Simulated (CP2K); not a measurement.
# IPEA1-xTB run of C2H6OSi2 (SMILES O[SiH2]C#C[SiH3])

What is the vertical ionisation energy of C2H6OSi2 at IPEA1-xTB? 

The results are computed with CP2K 2026.2.

1 further run of the same task is left out (set aside as unsound or not needed).

### 1 The molecule

The species is C2H6OSi2 (11 atoms), meant as a singlet with charge 0. SMILES: `O[SiH2]C#C[SiH3]`. The coordinates come from a PBE0-D4/def2-TZVP relaxation. This is one conformer, not always the lowest.

Bond lengths: O1–Si2 1.641 Å, Si2–C3 1.830 Å, C3–C4 1.215 Å, C4–Si5 1.826 Å, O1–H6 0.958 Å, Si2–H7 1.485 Å, Si2–H8 1.477 Å, Si5–H9 1.483 Å, Si5–H10 1.483 Å, Si5–H11 1.483 Å. Some angles: O1–Si2–C3 111.3°, Si2–C3–C4 179.3°, C3–C4–Si5 179.7°, O1–Si2–H7 112.0°, O1–Si2–H8 106.2°, C3–Si2–H7 106.9°, C3–Si2–H8 109.7°, Si2–O1–H6 117.9°, C4–Si5–H9 109.2°, C4–Si5–H10 109.2°.

### 2 Energy and forces at IPEA1-xTB

Input file calc.inp:

```
&global
  project_name calc
  run_type ENERGY_FORCE
  print_level MEDIUM
&end

&force_eval
  method Quickstep
  &dft
    # Quickstep
    &qs
      method XTB
      eps_default 1.0E-10
      &xtb
        gfn_type TBLITE
        &tblite
          method IPEA1
        &end
        check_atomic_charges F
      &end
    &end
    # cluster boundary conditions
    &poisson
      periodic NONE
      poisson_solver ANALYTIC
    &end
    # self-consistent field
    &scf
      scf_guess ATOMIC
      eps_scf 1.0E-07
      max_scf 150
      added_mos 4
      &diagonalization
        algorithm STANDARD
      &end
      &mixing
        method DIRECT_P_MIXING
        alpha 0.4
      &end
    &end
    &print
      &moments
        periodic F
        reference COM
        max_moment 1
      &end
      &mo ON
        energies T
        occupation_numbers T
        ndigits 6
        &each
          qs_scf 0
        &end
        add_last NUMERIC
      &end
      &hirshfeld OFF
      &end
    &end
  &end
  &subsys
    # vacuum box
    &cell
      abc 16.3 17.6 17.8
      periodic NONE
    &end
    &coord
      O     -1.914600    -1.887500     1.499100
      Si    -0.322800    -1.495300     1.576600
      C      0.129400    -0.290300     0.275200
      C      0.424700     0.521200    -0.579500
      Si     0.872800     1.733000    -1.869700
      H     -2.554000    -1.174100     1.512000
      H      0.036500    -0.879300     2.878900
      H      0.421900    -2.754400     1.369300
      H      1.607100     2.861100    -1.246900
      H      1.730900     1.073000    -2.883200
      H     -0.366600     2.235500    -2.511100
    &end
    &topology
      &center_coordinates
      &end
    &end
  &end
  &print
    &forces ON
    &end
  &end
&end
```

Started as:

```console
$ OMP_NUM_THREADS=1 cp2k.psmp -i calc.inp -o calc.out
```

The log of the run:

```text
CP2K| version string:                                       CP2K version 2026.2
[...]
 GLOBAL| Method name                                                        CP2K
[...]
 GLOBAL| Run type                                                   ENERGY_FORCE
[...]
                             - Atoms:                                         11
[...]
                             - Spherical basis functions:                     45
[...]
 Number of electrons:                                                         28
[...]
  *** SCF run converged in    17 steps ***
[...]
  Fermi energy:                                                -0.31366343574422
[...]
 TB_DIPOLE| Moment [Debye]         -0.98487802       0.20049065       0.65605582
 TB_DIPOLE| Derivative [a.u.]       0.00000000       0.00000000       0.00000000
[...]
 ENERGY| Total FORCE_EVAL ( QS ) energy [hartree]            -16.739353876135983
 FORCES| Atomic forces [hartree/bohr]
 FORCES|   Atom     x               y               z               |f|
 FORCES|      1  4.03714462E-02  2.54850284E-02  3.06148590E-03   4.78404958E-02
 FORCES|      2 -1.46939048E-02 -2.63472437E-02  1.93387032E-02   3.58339717E-02
 FORCES|      3 -6.14266056E-03 -2.24146519E-02  2.39982000E-02   3.34075216E-02
 FORCES|      4  9.73050121E-03  2.71935204E-02 -2.91073205E-02   4.10049547E-02
 FORCES|      5  5.26261141E-03  1.46421661E-02 -1.54152995E-02   2.19025014E-02
 FORCES|      6 -1.12328393E-02 -1.20057026E-02 -8.09418941E-04   1.64611280E-02
 FORCES|      7 -4.93982128E-03 -8.58820151E-03 -1.89769672E-02   2.14075763E-02
 FORCES|      8 -1.29025634E-02  1.68522435E-02  2.19305516E-03   2.13373791E-02
 FORCES|      9 -1.08419685E-02 -1.68263788E-02 -8.88221448E-03   2.18990648E-02
 FORCES|     10 -1.26774762E-02  9.42131954E-03  1.51724667E-02   2.19016760E-02
 FORCES|     11  1.80666753E-02 -7.41209956E-03  9.42730973E-03   2.16845139E-02
 FORCES| Sum     2.67147415E-16 -8.15320034E-17 -9.71445147E-17
 FORCES| Total atomic force                                       2.95723293E-16
[...]
```

It took 0.46 s on 1 thread of Arm Neoverse N1, shared host; peak memory 0.14 GiB.

### 3 The doublet cation

Input file run.inp:

```
&GLOBAL
  PROJECT_NAME run
  RUN_TYPE ENERGY_FORCE
  PRINT_LEVEL MEDIUM
&END
&FORCE_EVAL
  METHOD Quickstep
  &DFT
    CHARGE 1
    MULTIPLICITY 2
    UKS T
    # Quickstep
    &QS
      METHOD XTB
      EPS_DEFAULT 1.0E-10
      &XTB
        GFN_TYPE TBLITE
        &TBLITE
          METHOD IPEA1
        &END
        CHECK_ATOMIC_CHARGES F
      &END
    &END
    # no periodic images
    &POISSON
      PERIODIC NONE
      POISSON_SOLVER ANALYTIC
    &END
    &SCF
      SCF_GUESS ATOMIC
      EPS_SCF 1.0E-07
      MAX_SCF 150
      ADDED_MOS 8
      &DIAGONALIZATION
        ALGORITHM STANDARD
      &END
      &MIXING
        METHOD DIRECT_P_MIXING
        ALPHA 0.4
      &END
    &END
    # extra output
    &PRINT
      &MOMENTS
        PERIODIC F
        REFERENCE COM
        MAX_MOMENT 1
      &END
      &MO ON
        ENERGIES T
        OCCUPATION_NUMBERS T
        NDIGITS 6
        &EACH
          QS_SCF 0
        &END
        ADD_LAST NUMERIC
      &END
      &HIRSHFELD OFF
      &END
    &END
  &END
  # structure
  &SUBSYS
    # vacuum box
    &CELL
      ABC [angstrom] 16.3 17.6 17.8
      PERIODIC NONE
    &END
    &COORD
      O     -1.914600    -1.887500     1.499100
      Si    -0.322800    -1.495300     1.576600
      C      0.129400    -0.290300     0.275200
      C      0.424700     0.521200    -0.579500
      Si     0.872800     1.733000    -1.869700
      H     -2.554000    -1.174100     1.512000
      H      0.036500    -0.879300     2.878900
      H      0.421900    -2.754400     1.369300
      H      1.607100     2.861100    -1.246900
      H      1.730900     1.073000    -2.883200
      H     -0.366600     2.235500    -2.511100
    &END
    &TOPOLOGY
      &CENTER_COORDINATES
      &END
    &END
  &END
  # extra output
  &PRINT
    &FORCES ON
    &END
  &END
&END
```

Started as:

```console
$ OMP_NUM_THREADS=1 cp2k.psmp run.inp > run.out
```

The log of the run:

```text
CP2K| version string:                                       CP2K version 2026.2
[...]
 GLOBAL| Method name                                                        CP2K
[...]
 GLOBAL| Run type                                                   ENERGY_FORCE
[...]
                             - Atoms:                                         11
[...]
                             - Spherical basis functions:                     45
[...]
 Number of electrons:                                                         14
[...]
  *** SCF run converged in    28 steps ***
[...]
  Fermi energy:                                                -0.59413241813949
[...]
 TB_DIPOLE| Moment [Debye]          0.82729891       1.25891859       0.22115211
 TB_DIPOLE| Derivative [a.u.]       0.00000000       0.00000000       0.00000000
[...]
 ENERGY| Total FORCE_EVAL ( QS ) energy [hartree]            -16.212822965793876
 FORCES| Atomic forces [hartree/bohr]
 FORCES|   Atom     x               y               z               |f|
 FORCES|      1  5.29198735E-02  2.91049174E-02  6.46851102E-03   6.07408500E-02
 FORCES|      2 -3.25112608E-02 -2.73689679E-02  8.33799212E-03   4.33077891E-02
 FORCES|      3 -7.93337123E-03 -3.23302140E-02  3.64481393E-02   4.93624146E-02
 FORCES|      4  1.39766701E-02  3.63947427E-02 -3.81310824E-02   5.45335131E-02
 FORCES|      5  8.42383894E-04  1.46117299E-02 -1.56145715E-02   2.14015678E-02
 FORCES|      6 -1.62370366E-02 -1.21897439E-02 -1.44615849E-03   2.03549156E-02
 FORCES|      7 -1.66904416E-03 -7.66812076E-03 -1.36053214E-02   1.57063858E-02
 FORCES|      8 -8.06748289E-03  1.27092369E-02  3.85770525E-03   1.55399766E-02
 FORCES|      9 -6.92926490E-03 -1.36770783E-02 -5.87837368E-03   1.64204890E-02
 FORCES|     10 -8.54014926E-03  6.65022216E-03  1.21698164E-02   1.62869284E-02
 FORCES|     11  1.41486824E-02 -6.23672417E-03  7.39334323E-03   1.71389459E-02
 FORCES| Sum     1.17961196E-16 -3.98986399E-17  2.40259201E-16
 FORCES| Total atomic force                                       2.70612692E-16
[...]
```

Run time: 0.56 s. Hardware: 1 thread of Arm Neoverse N1, shared host; peak memory 0.14 GiB.

### 4 What came out

Level: IPEA1-xTB.

| quantity | value |
| --- | --- |
| singlet C2H6OSi2: total energy | -16.73935 Eh |
| singlet C2H6OSi2: dipole moment (from atomic charges alone) | 1.20 D |
| singlet C2H6OSi2: HOMO energy | -12.51 eV |
| singlet C2H6OSi2: LUMO energy | -7.64 eV |
| singlet C2H6OSi2: HOMO–LUMO gap | 4.87 eV |
| singlet C2H6OSi2: largest force on an atom | 2.460 eV/Å |
| doublet cation: total energy | -16.21282 Eh |
| doublet cation: HOMO energy (highest over α and β) | -16.21 eV |
| doublet cation: LUMO energy (lowest over α and β) | -16.12 eV |
| doublet cation: largest force on an atom | 3.123 eV/Å |
| vertical ionisation energy (to the doublet cation) | 14.328 eV |

What this shows: The vertical ionisation energy comes to 14.33 eV (330 kcal/mol). The largest force (singlet C2H6OSi2) is 2.46 eV/Å: the shape isn't a stationary point for this species at this level. xTB total energies overstate such differences by several eV unless an empirical shift is taken off; none is applied here. The dipole (singlet C2H6OSi2) comes from point charges on the atoms alone, without atomic dipoles, so it is partial.
